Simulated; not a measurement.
# LiCrCl3: what a guessed cell relaxes into

The task: take a trial cell of LiCrCl3 to zero force and stress.

Method: DFT PBE, scalar-relativistic, plane waves, PAW.

## Step 1: Starting point

Symmetry: Pm-3m, No. 221, cubic system. The conventional cell has a = 4.753 Å, b = 4.753 Å, c = 4.753 Å, α = 90.00°, β = 90.00°, γ = 90.00°. Around Li (site symmetry m-3m) lie 12 Cl at 3.36 Å. Cr (site symmetry m-3m) has 6 Cl at 2.38 Å as nearest neighbours. Cl (site symmetry 4/mmm) has 2 Cr at 2.38 Å and 4 Li at 3.36 Å as nearest neighbours.

Structure file:

```cif
data_structure
_symmetry_space_group_name_H-M 'Pm-3m'
_symmetry_Int_Tables_number 221
_cell_length_a 4.7529
_cell_length_b 4.7529
_cell_length_c 4.7529
_cell_angle_alpha 90.000
_cell_angle_beta 90.000
_cell_angle_gamma 90.000
_cell_volume 107.37
loop_
_atom_site_label
_atom_site_type_symbol
_atom_site_symmetry_multiplicity
_atom_site_Wyckoff_symbol
_atom_site_fract_x
_atom_site_fract_y
_atom_site_fract_z
_atom_site_occupancy
Li1 Li 1 a 0.00000 0.00000 0.00000 1
Cr1 Cr 1 b 0.50000 0.50000 0.50000 1
Cl1 Cl 3 c 0.00000 0.50000 0.50000 1
```

The cell is invented: species swapped into a database cell of LuBRh3 (Pm-3m, No. 221), with Li on the Lu sites, Cr on the B sites and Cl on the Rh sites. Lengths come from tabulated atomic sizes and are only a guess.

## Step 2: A first look at the guess

Input file input.yaml:

```yaml
crystal:
  lattice:
    - [4.75294493, 0.0, 0.0]
    - [0.0, 4.75294493, 0.0]
    - [0.0, 0.0, 4.75294493]
  atoms:
    - { symbol: Li, position: [0.0, 0.0, 0.0] }
    - { symbol: Cr, position: [0.5, 0.5, 0.5], spin: 3.0 }
    - { symbol: Cl, position: [0.0, 0.5, 0.5] }
    - { symbol: Cl, position: [0.5, 0.0, 0.5] }
    - { symbol: Cl, position: [0.5, 0.5, 0.0] }
basis:
  ecutwfc: 420
kpoints:
  mp_grid: { grid: [4, 4, 4] }
hamiltonian:
  xc: pbe
scf:
  occupations: { method: gaussian, width: 0.1 }
  lower_state_search: "off"
output:
  forces: true
  stress: true
  eigenvalues: true
  populations: true
magnetization:
  spin_polarized: true
```

Launch:

```
$ dft run input.yaml --threads 1 --pin off --max-ram 2048MiB --backend cpu --events-out ev --progress --plain --runs-dir out
```

Standard output (excerpt; [...] marks lines left out):

```text
[...]
SCF converged after 11 iterations
an eigenvalue changed by more than its tolerance at an iteration that met the thresholds in force, so the SCF went on 1 time: the last check found none over its tolerance
Magnetization: 4.0000 μB (21.0000 up, 17.0000 down)
Absolute magnetization: 4.0944 μB (∫|ρ↑−ρ↓|, with the PAW one-centre terms)
Spin contamination: 0.0241 ħ² per cell (⟨S²⟩ above its minimum at these occupations)
Per-site moments (μB) at R_I (Å): [(0.006237216597749199, 1.3863463311263033), (3.3333432581405535, 0.9802948918125001), (0.028879664882401335, 0.9802948918125001), (0.028879664882400673, 0.9802948918125001), (0.028879664882400412, 0.9802948918125001)]
[...]
  atom   2  Cr     0.00000000     0.00000000    -0.00000000
  atom   3  Cl     0.00000000    -0.00000000     0.00000000
  atom   4  Cl    -0.00000000    -0.00000000    -0.00000000
  atom   5  Cl     0.00000000    -0.00000000     0.00000000
[...]
--- Stress (GPa, compression-positive) ---
        4.332119      -0.000000       0.000000
        0.000000       4.332119       0.000000
        0.000000       0.000000       4.332119
  P = ⅓ Tr σ = 4.3321 GPa (43.321 kbar)
--- Band table (eV; the first three rows and the last of 20) ---
[... band rows left out ...]
[...]
--- Löwdin populations: 5 sites ---
  site symbol       q [e]    m [muB]
     0     Li      2.2440     0.0197
     1     Cr     13.2054     3.7477
     2     Cl      7.4492     0.0464
     3     Cl      7.4492     0.0464
     4     Cl      7.4492     0.0464
  spilling = 0.005342 (of n_electrons = 38.000000)
```

Run time: 4.3 s. Hardware: 1 thread of Arm Neoverse V2, shared host; peak memory 0.37 GiB.

Site by site:

| atom | moment in the atom's sphere (μB) | Löwdin electrons |
| --- | --- | --- |
| Li1 | 0.01 | 2.24 |
| Cr2 | 3.33 | 13.21 |
| Cl3 | 0.03 | 7.45 |
| Cl4 | 0.03 | 7.45 |
| Cl5 | 0.03 | 7.45 |

The Löwdin counts miss 0.20 of the 38 electrons, which the atomic orbitals do not span, so they are no charges.

Read-out: pressure 4.3 GPa, largest force 0.00 eV/Å, gap on this mesh none (metal). A cheap, loose relaxation comes first.

(Continued in part 2 of 3.)
